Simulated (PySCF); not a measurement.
# FeH4S4: ligand-field states, part 2 of 3

PySCF 2.14.0. Atoms count from 0.

### 5 Ligand-field states: state-averaged CASSCF (angle to the S4 axis at 60°)

The job: settings as JSON, then the geometry in Å.

```
{"job": {"kind": "lf", "basis": {"metal": "x2c-TZVPall", "ligand": "x2c-SVPall"}, "nevpt": true, "reuse": true}, "charge": 0, "metal": "Fe", "open_shell": "d4"}
Fe     0.000000     0.000000     0.000000
S      1.350281     1.350281     1.102500
H      0.569993     2.436755     1.227500
S     -1.350281    -1.350281     1.102500
H     -0.569993    -2.436755     1.227500
S     -1.350281     1.350281    -1.102500
H     -2.436755     0.569993    -1.227500
S      1.350281    -1.350281    -1.102500
H      2.436755    -0.569993    -1.227500
```

Method: state-averaged CASSCF of the metal d shell, SC-NEVPT2 on the averaged canonical orbitals, state-interaction spin-orbit coupling.

Log:

```text
basis functions 140, electrons 94, active (4e, 5o)
start from the orbitals of the previous structure
stage 1: DIIS on the effective Fock matrix, level shift 0.30
cycle   1  E = -2863.9200948019  dE = -2.864e+03  max|g| = 2.592e+00
cycle   2  E = -2866.6805402775  dE = -2.760e+00  max|g| = 4.901e-01
cycle   3  E = -2867.0752226153  dE = -3.947e-01  max|g| = 4.135e-01
cycle   4  E = -2866.2381791291  dE =  8.370e-01  max|g| = 8.572e-01
cycle   5  E = -2866.3375427410  dE = -9.936e-02  max|g| = 8.606e-01
cycle   6  E = -2866.3736632245  dE = -3.612e-02  max|g| = 1.015e+00
cycle   7  E = -2866.2738625694  dE =  9.980e-02  max|g| = 1.010e+00
cycle   8  E = -2866.0760995125  dE =  1.978e-01  max|g| = 8.828e-01
cycle   9  E = -2865.8845351651  dE =  1.916e-01  max|g| = 9.470e-01
cycle  10  E = -2865.7645835878  dE =  1.200e-01  max|g| = 9.956e-01
...
cycle  36  E = -2867.2771822617  dE = -5.304e-05  max|g| = 1.279e-03
cycle  37  E = -2867.2771950626  dE = -1.280e-05  max|g| = 5.872e-04
cycle  38  E = -2867.2772001484  dE = -5.086e-06  max|g| = 5.485e-04
cycle  39  E = -2867.2772020153  dE = -1.867e-06  max|g| = 2.098e-04
cycle  40  E = -2867.2772028856  dE = -8.703e-07  max|g| = 1.564e-04
cycle  41  E = -2867.2772032246  dE = -3.390e-07  max|g| = 1.295e-04
cycle  42  E = -2867.2772033381  dE = -1.134e-07  max|g| = 5.057e-05
cycle  43  E = -2867.2772033690  dE = -3.098e-08  max|g| = 3.525e-05
cycle  44  E = -2867.2772033805  dE = -1.147e-08  max|g| = 2.546e-05
cycle  45  E = -2867.2772033851  dE = -4.610e-09  max|g| = 1.322e-05
cycle  46  E = -2867.2772033869  dE = -1.791e-09  max|g| = 7.902e-06
converged average energy = -2867.2772033869

 mult deg   label        CASSCF/cm-1   NEVPT2/cm-1
   1   1   1A                  0.0           0.0
   5   1   5B             -32512.1       16434.9
   1   2   1E              -5945.0       20185.9
   3   2   3E             -11066.0       21369.4
   3   2   3E             -13493.3       22332.1
   1   1   1B              -4788.0       30204.3
   3   1   3A             -13969.5       30484.9
   1   1   1A              -3936.8       30877.3
   3   1   3A              -9910.5       31951.9
   3   1   3B             -15214.6       32484.2
   3   1   3A             -15551.5       32842.8
   3   1   3A              -8232.4       33096.6
   5   2   5E             -23427.2       33325.6
   3   1   3B              -8331.7       35291.2
   1   1   1A              -5523.1       36913.2
   3   1   3B              -1314.4       37505.5
   3   2   3E              -9212.4       37634.7
   1   1   1B              -7314.5       38314.0
   3   1   3B              -8748.0       39794.7
   1   1   1B               1332.9       40045.7
   1   2   1E              -2220.6       41656.1
   3   2   3E              -5208.4       42771.5
   1   1   1B               8310.3       44238.5
   1   2   1E               5468.3       44562.0
   3   2   3E              -6961.0       45456.8
   5   1   5A             -15016.3       46927.8
   1   1   1A                940.3       47963.6
   1   2   1E               -573.7       48669.8
   1   1   1A               5888.0       48857.2
   1   1   1B               1945.8       49258.0
   3   2   3E               2857.5       51766.9
   1   1   1B              44290.6       53643.5
   3   2   3E               -639.5       54558.2
   3   1   3B               1650.8       55446.9
   3   1   3B               2362.0       56800.4
   3   1   3A                288.9       56941.1
   3   1   3A              36103.7       59367.7
   5   1   5B              -7739.4       59893.4
   1   1   1A              68505.2       60111.0
   1   1   1B               6839.4       60229.4
   1   2   1E               7557.8       60904.4
   3   1   3A              11771.1       61414.5
   1   2   1E              11381.3       61740.8
   3   1   3A               5360.3       62288.4
   1   1   1B              22307.2       64217.7
   3   2   3E               8765.4       64637.8
   1   1   1A               8385.1       64708.4
   3   1   3A               4339.2       64847.5
   3   1   3B              17874.6       65290.8
   3   2   3E              21455.4       65500.0
   3   2   3E              14423.2       65837.5
   3   1   3B               6307.3       65869.4
   1   1   1B              12325.6       66216.8
   1   2   1E              18917.1       66428.4
   1   1   1B              54786.8       67230.9
   3   2   3E              26361.0       67941.8
   3   1   3A              21885.2       68377.6
   1   1   1A              16379.4       68534.2
   1   1   1B              19974.1       68706.6
   3   1   3B              11969.6       68791.9

spin-orbit levels / cm-1
      0.00  x1  1A 1.00
  16412.80  x1  5B 1.00
  16412.98  x1  5B 1.00
  16429.93  x2  5B 1.00
  16435.61  x1  5B 1.00
  20176.71  x1  1E 0.99
  20177.38  x1  1E 0.99
  21256.89  x1  3E 0.99
  21296.13  x1  3E 0.99
  21379.02  x1  3E 0.99
  21379.67  x1  3E 0.99
  21451.68  x1  3E 0.99
  21459.50  x1  3E 1.00
  22305.98  x1  3E 0.99
  22332.19  x1  3E 0.99
  22346.93  x1  3E 1.00
  22347.49  x1  3E 1.00
  22352.95  x1  3E 0.99
  22370.92  x1  3E 1.00
  30217.12  x1  1B 0.99
  30483.08  x2  3A 1.00
  30487.40  x1  3A 1.00
  30889.57  x1  1A 0.98
  31871.22  x2  3A 0.94 5E 0.06
  31888.31  x1  3A 0.93 5E 0.05
  32480.83  x2  3B 0.99
  32492.45  x1  3B 0.99
  32832.47  x1  3A 0.98
  32837.68  x2  3A 0.98
  32986.54  x1  3A 0.71 5E 0.26
```

Wall time 15 s (1 thread of Arm Neoverse V1, shared host); peak memory 0.33 GiB.

Warnings kept with the result: an active orbital is not mainly the metal shell.

An active orbital is only 54 % metal, under the run's own bar for a metal shell, so levels, ζ, ground spin and magnetism of this run may not be those of the metal's shell and are not read here.

### 6 Ligand-field states: state-averaged CASSCF (angle to the S4 axis at 65°)

The job: settings as JSON, then the geometry in Å.

```
{"job": {"kind": "lf", "basis": {"metal": "x2c-TZVPall", "ligand": "x2c-SVPall"}, "nevpt": true, "reuse": true}, "charge": 0, "metal": "Fe", "open_shell": "d4"}
Fe     0.000000     0.000000     0.000000
S      1.413088     1.413088     0.931873
H      0.639921     2.506683     1.037528
S     -1.413088    -1.413088     0.931873
H     -0.639921    -2.506683     1.037528
S     -1.413088     1.413088    -0.931873
H     -2.506683     0.639921    -1.037528
S      1.413088    -1.413088    -0.931873
H      2.506683    -0.639921    -1.037528
```

Level: state-averaged CASSCF of the metal d shell, SC-NEVPT2 on the averaged canonical orbitals, state-interaction spin-orbit coupling.

Log:

```text
basis functions 140, electrons 94, active (4e, 5o)
start from the orbitals of the previous structure
stage 1: DIIS on the effective Fock matrix, level shift 0.30
cycle   1  E = -2865.9649157819  dE = -2.866e+03  max|g| = 1.242e+00
cycle   2  E = -2866.8729068519  dE = -9.080e-01  max|g| = 3.774e-01
cycle   3  E = -2866.6196049853  dE =  2.533e-01  max|g| = 1.014e+00
cycle   4  E = -2867.1924758516  dE = -5.729e-01  max|g| = 1.141e-01
cycle   5  E = -2867.2194671025  dE = -2.699e-02  max|g| = 1.954e-01
cycle   6  E = -2867.0911210001  dE =  1.283e-01  max|g| = 4.267e-01
cycle   7  E = -2866.6520466693  dE =  4.391e-01  max|g| = 7.521e-01
cycle   8  E = -2865.7666070363  dE =  8.854e-01  max|g| = 1.297e+00
cycle   9  E = -2864.8756137706  dE =  8.910e-01  max|g| = 1.418e+00
cycle  10  E = -2864.2982963915  dE =  5.773e-01  max|g| = 1.638e+00
cycle  11  E = -2864.1590222473  dE =  1.393e-01  max|g| = 1.638e+00
cycle  12  E = -2864.2819711633  dE = -1.229e-01  max|g| = 1.591e+00
cycle  13  E = -2864.3131708842  dE = -3.120e-02  max|g| = 1.555e+00
cycle  14  E = -2864.3046237447  dE =  8.547e-03  max|g| = 1.584e+00
cycle  15  E = -2864.2620479326  dE =  4.258e-02  max|g| = 1.565e+00
stage 2: quasi-Newton rotations from the point of smallest gradient
cycle  18  E = -2867.2284933524  dE = -3.602e-02  max|g| = 9.111e-02
cycle  19  E = -2867.2528461573  dE = -2.435e-02  max|g| = 1.064e-01
cycle  20  E = -2867.2664260169  dE = -1.358e-02  max|g| = 3.644e-02
cycle  21  E = -2867.2690109249  dE = -2.585e-03  max|g| = 1.013e-02
cycle  22  E = -2867.2700442823  dE = -1.033e-03  max|g| = 1.112e-02
cycle  23  E = -2867.2703958887  dE = -3.516e-04  max|g| = 8.375e-03
cycle  24  E = -2867.2705516174  dE = -1.557e-04  max|g| = 1.801e-03
cycle  25  E = -2867.2705661676  dE = -1.455e-05  max|g| = 1.242e-03
cycle  26  E = -2867.2705709117  dE = -4.744e-06  max|g| = 5.506e-04
cycle  27  E = -2867.2705714617  dE = -5.500e-07  max|g| = 1.932e-04
cycle  28  E = -2867.2705715865  dE = -1.248e-07  max|g| = 6.647e-05
cycle  29  E = -2867.2705716044  dE = -1.796e-08  max|g| = 3.343e-05
cycle  30  E = -2867.2705716092  dE = -4.800e-09  max|g| = 1.575e-05
cycle  31  E = -2867.2705716106  dE = -1.371e-09  max|g| = 7.918e-06
converged average energy = -2867.2705716106

 mult deg   label        CASSCF/cm-1   NEVPT2/cm-1
   1   1   1A                  0.0           0.0
   5   1   5B             -31829.2        1560.8
   3   2   3E              -8813.3        8171.0
   1   2   1E              -4054.2       11985.1
   3   2   3E             -12169.3       13734.7
   3   1   3A              -7587.5       16174.3
   3   1   3A             -12721.4       16846.5
   1   1   1B              -2459.4       16995.3
   3   1   3B             -13958.5       18673.8
   3   1   3A             -14080.6       18869.3
   3   2   3E              -7081.4       19027.0
   1   1   1A               3792.3       19109.9
   3   1   3B              -6630.5       23494.1
   1   1   1A              -4231.4       23828.2
   1   1   1B              -5788.9       24948.6
   1   1   1B               4264.7       25148.6
   5   2   5E             -17652.6       25202.9
   3   1   3B              -5952.6       26612.2
   1   2   1E               -155.4       28330.2
   3   1   3A              -3193.5       28624.5
   1   2   1E               3089.2       31155.1
   1   1   1A               2639.2       31777.3
   3   2   3E              -1978.9       35918.6
   5   1   5A             -10106.1       37537.9
   3   2   3E               -538.8       37741.9
   1   1   1B              13681.5       37818.0
   1   1   1B               3524.6       38031.7
   3   2   3T2              4140.3       38098.4
   1   1   1A               7758.1       38911.4
   1   1   1B              53528.6       38958.1
   1   2   1E               8217.6       41764.8
   1   1   1A              76743.0       43123.4
   3   2   3E               7602.9       43558.6
   3   1   3B               6865.4       44723.9
   3   1   3T1              4141.0       46059.3
   3   1   3A              44706.4       46621.0
   3   1   3A               4757.4       47154.2
   3   1   3A              12947.4       47923.0
   1   2   1E              11371.1       49055.2
   1   1   1A              10122.6       49489.9
   5   1   5B              -3937.9       49646.0
   1   1   1B              23953.5       49752.4
   1   1   1B              62001.9       50058.5
   3   2   3E              12038.7       50593.1
   1   1   1B              10789.0       52055.8
   1   2   1E              16638.0       52279.3
   1   2   1E              22318.1       53091.7
   3   1   3A              10256.4       53551.0
   3   1   3B              10718.6       53785.4
   3   1   3A               8307.0       53943.9
   3   1   3B              10000.8       54928.1
   3   1   3B              24292.5       55470.9
   1   1   1B              16335.2       55608.5
   3   2   3E              18152.0       56151.5
   3   2   3E              39380.1       56306.9
   1   1   1A              21203.8       57506.2
   3   2   3E              29764.3       57785.4
   3   1   3B              15966.5       58363.8
   1   1   1B              27730.8       59061.1
   1   1   1A              20069.4       59141.5

spin-orbit levels / cm-1
      0.00  x1  1A 0.99
   1557.34  x1  5B 0.99
   1558.16  x1  5B 0.99
   1579.86  x2  5B 1.00
   1587.41  x1  5B 1.00
   8067.46  x1  3E 0.99
   8087.63  x1  3E 0.99
   8204.60  x2  3E 0.99
   8357.78  x1  3E 1.00
   8361.82  x1  3E 1.00
  12015.76  x1  1E 1.00
  12015.99  x1  1E 1.00
  13690.39  x1  3E 0.98
  13745.71  x1  3E 1.00
  13773.17  x2  3E 1.00
  13790.10  x1  3E 1.00
  13799.56  x1  3E 1.00
  16211.98  x1  3A 0.99
  16212.17  x1  3A 0.99
  16214.99  x1  3A 0.99
  16867.52  x1  3A 0.99
  16867.54  x1  3A 0.99
  16872.18  x1  3A 0.99
  17034.82  x1  1B 0.96
  18660.28  x1  3A 0.57 3E 0.37 1A 0.06
  18686.43  x1  3B 0.88 3E 0.06 3A 0.05
  18686.47  x1  3B 0.88 3E 0.06 3A 0.05
  18697.78  x1  3B 0.94 3E 0.06
  18771.76  x1  3A 0.64 3E 0.24 3B 0.11
  18771.90  x1  3A 0.64 3E 0.24 3B 0.11
```

Run time: 12 s. Hardware: 1 thread of Arm Neoverse V1, shared host; peak memory 0.33 GiB.

Warnings kept with the result: an active orbital is not mainly the metal shell.

An active orbital is only 53 % metal, under the run's own bar for a metal shell, so levels, ζ, ground spin and magnetism of this run may not be those of the metal's shell and are not read here.

### 7 Ligand-field states: state-averaged CASSCF (angle to the S4 axis at 72°)

The job: settings as JSON, then the geometry in Å.

```
{"job": {"kind": "lf", "basis": {"metal": "x2c-TZVPall", "ligand": "x2c-SVPall"}, "nevpt": true, "reuse": true}, "charge": 0, "metal": "Fe", "open_shell": "d4"}
Fe     0.000000     0.000000     0.000000
S      1.482859     1.482859     0.681382
H      0.717603     2.584365     0.758637
S     -1.482859    -1.482859     0.681382
H     -0.717603    -2.584365     0.758637
S     -1.482859     1.482859    -0.681382
H     -2.584365     0.717603    -0.758637
S      1.482859    -1.482859    -0.681382
H      2.584365    -0.717603    -0.758637
```

Level: state-averaged CASSCF of the metal d shell, SC-NEVPT2 on the averaged canonical orbitals, state-interaction spin-orbit coupling.

Log:

```text
basis functions 140, electrons 94, active (4e, 5o)
start from the orbitals of the previous structure
stage 1: DIIS on the effective Fock matrix, level shift 0.30
cycle   1  E = -2865.0026769879  dE = -2.865e+03  max|g| = 1.515e+00
cycle   2  E = -2866.8718624041  dE = -1.869e+00  max|g| = 5.609e-01
cycle   3  E = -2867.1657010477  dE = -2.938e-01  max|g| = 2.131e-01
cycle   4  E = -2867.1207653382  dE =  4.494e-02  max|g| = 3.637e-01
cycle   5  E = -2867.1029539588  dE =  1.781e-02  max|g| = 1.516e-01
cycle   6  E = -2867.0757230776  dE =  2.723e-02  max|g| = 2.020e-01
cycle   7  E = -2866.9972531618  dE =  7.847e-02  max|g| = 3.189e-01
cycle   8  E = -2866.8370589462  dE =  1.602e-01  max|g| = 4.431e-01
cycle   9  E = -2865.8946003827  dE =  9.425e-01  max|g| = 1.256e+00
cycle  10  E = -2864.8995600366  dE =  9.950e-01  max|g| = 1.541e+00
cycle  11  E = -2864.4291626735  dE =  4.704e-01  max|g| = 1.535e+00
cycle  12  E = -2864.3242591969  dE =  1.049e-01  max|g| = 1.566e+00
cycle  13  E = -2864.3582054682  dE = -3.395e-02  max|g| = 1.557e+00
cycle  14  E = -2864.2785832808  dE =  7.962e-02  max|g| = 1.586e+00
cycle  15  E = -2864.4077260143  dE = -1.291e-01  max|g| = 1.549e+00
stage 2: quasi-Newton rotations from the point of smallest gradient
cycle  17  E = -2867.2086367870  dE = -1.057e-01  max|g| = 1.568e-01
cycle  19  E = -2867.2342290644  dE = -2.559e-02  max|g| = 9.411e-02
cycle  20  E = -2867.2474117813  dE = -1.318e-02  max|g| = 4.218e-02
cycle  21  E = -2867.2518194378  dE = -4.408e-03  max|g| = 3.083e-02
cycle  22  E = -2867.2525617566  dE = -7.423e-04  max|g| = 1.215e-02
cycle  23  E = -2867.2529199281  dE = -3.582e-04  max|g| = 6.713e-03
cycle  24  E = -2867.2529649128  dE = -4.498e-05  max|g| = 3.328e-03
cycle  26  E = -2867.2529685961  dE = -3.683e-06  max|g| = 4.224e-03
cycle  27  E = -2867.2529866554  dE = -1.806e-05  max|g| = 1.735e-03
cycle  28  E = -2867.2529899898  dE = -3.334e-06  max|g| = 4.348e-04
cycle  29  E = -2867.2529918545  dE = -1.865e-06  max|g| = 5.729e-04
cycle  30  E = -2867.2529921347  dE = -2.802e-07  max|g| = 1.923e-04
cycle  31  E = -2867.2529922123  dE = -7.759e-08  max|g| = 8.517e-05
cycle  32  E = -2867.2529922283  dE = -1.605e-08  max|g| = 4.355e-05
cycle  33  E = -2867.2529922326  dE = -4.239e-09  max|g| = 1.799e-05
cycle  34  E = -2867.2529922340  dE = -1.403e-09  max|g| = 4.771e-06
converged average energy = -2867.2529922340

 mult deg   label        CASSCF/cm-1   NEVPT2/cm-1
   5   1   5B                  0.0           0.0
   1   1   1A              35047.8         328.9
   3   2   3E              24741.1        7884.6
   3   2   3E              26374.6       16246.4
   3   1   3A              19690.0       16643.6
   3   1   3A              25557.2       16927.5
   3   1   3B              18473.4       17849.6
   3   1   3A              18599.8       18257.2
   1   1   1B              31188.7       18500.5
   3   2   3E              20123.0       19317.3
   1   2   1E              33138.0       21525.0
   1   2   1E              28808.5       22039.4
   3   1   3B              26041.7       23386.2
   1   1   1A              28278.6       24213.9
   1   1   1B              26902.4       24822.6
   1   1   1B              37849.9       26507.4
   3   1   3B              27794.7       26526.8
   1   2   1E              37615.1       28719.3
   1   1   1A              35710.0       30941.9
   5   2   5E              20896.0       31427.0
   1   1   1B              97649.7       31870.1
   1   1   1A             120286.2       34150.0
   3   1   3A              34802.2       34701.5
   1   1   1A              41768.6       35766.2
   1   1   1B              36159.5       38759.9
   1   1   1A              43911.7       39851.9
   1   1   1B             104145.6       39929.8
   3   2   3E              34565.9       40448.9
   3   2   3E              36724.0       41773.8
   1   1   1A              39267.8       41812.6
   3   1   3B              42784.9       43417.5
   5   1   5A              27941.9       43999.9
   3   1   3A              88170.6       44725.6
   3   1   3B              45442.9       46292.0
   1   2   1E              47203.5       47684.7
   1   1   1B              58222.4       48986.4
   3   2   3E              40832.0       49023.5
   3   1   3A              43640.1       49251.4
   3   2   3E              45032.4       50015.9
   1   2   1E              43585.6       51883.8
   3   1   3A              41895.4       52279.9
   3   2   3E              48368.3       53148.2
   1   1   1B              46682.8       53718.6
   1   1   1B              51980.3       53723.2
   5   1   5B              32218.6       53903.0
   1   1   1B              53030.1       55015.0
   1   2   1E              58041.6       55855.3
   3   1   3A              46878.4       56232.2
   1   2   1E              54439.1       58213.5
   3   2   3E              84069.0       58329.5
   1   1   1A              58061.3       59934.8
   3   1   3A              47937.3       60437.3
   3   1   3B              49191.3       60647.1
   3   1   3B              66496.1       61878.7
   3   1   3B              53044.9       61946.9
   1   1   1B              65968.8       62200.2
   3   1   3B              46796.7       62321.4
   3   2   3E              54682.0       62630.7
   3   2   3E              74568.5       64294.7
   1   1   1A              56226.5       64503.2

spin-orbit levels / cm-1
      0.00  x1  5B 0.98
      5.78  x1  5B 0.99
     29.74  x2  5B 1.00
     37.77  x1  5B 1.00
    344.23  x1  1A 0.98
   7842.56  x1  3E 0.99
   7855.01  x1  3E 0.99
   7935.25  x2  3E 0.99
   8051.84  x1  3E 1.00
   8057.51  x1  3E 1.00
  16162.39  x1  3E 0.98
  16192.41  x1  3E 1.00
  16219.39  x2  3E 0.90 3A 0.06
  16260.55  x1  3E 0.82 3A 0.13 3A 0.05
  16356.47  x1  3E 0.98
  16686.50  x2  3A 0.91 3E 0.05
  16759.24  x1  3A 0.83 3E 0.10 3A 0.07
  17017.16  x2  3A 0.94 3E 0.04
  17064.36  x1  3A 0.87 3E 0.09 3A 0.03
  17862.27  x2  3B 0.98
  17891.53  x1  3B 0.97
  18318.03  x2  3A 0.99
  18343.09  x1  3A 0.98
  18378.48  x1  1B 0.78 3E 0.17
  19343.67  x1  3E 1.00
  19355.05  x1  3E 1.00
  19360.24  x2  3E 0.99
  19379.56  x1  3E 1.00
  19604.19  x1  3E 0.82 1B 0.17
  21625.79  x2  1E 0.96
```

It took 13 s on 1 thread of Arm Neoverse V1, shared host; peak memory 0.33 GiB.

Warnings kept with the result: an active orbital is not mainly the metal shell.

An active orbital is only 52 % metal, under the run's own bar for a metal shell, so levels, ζ, ground spin and magnetism of this run may not be those of the metal's shell and are not read here.

[end of part 2 of 3]
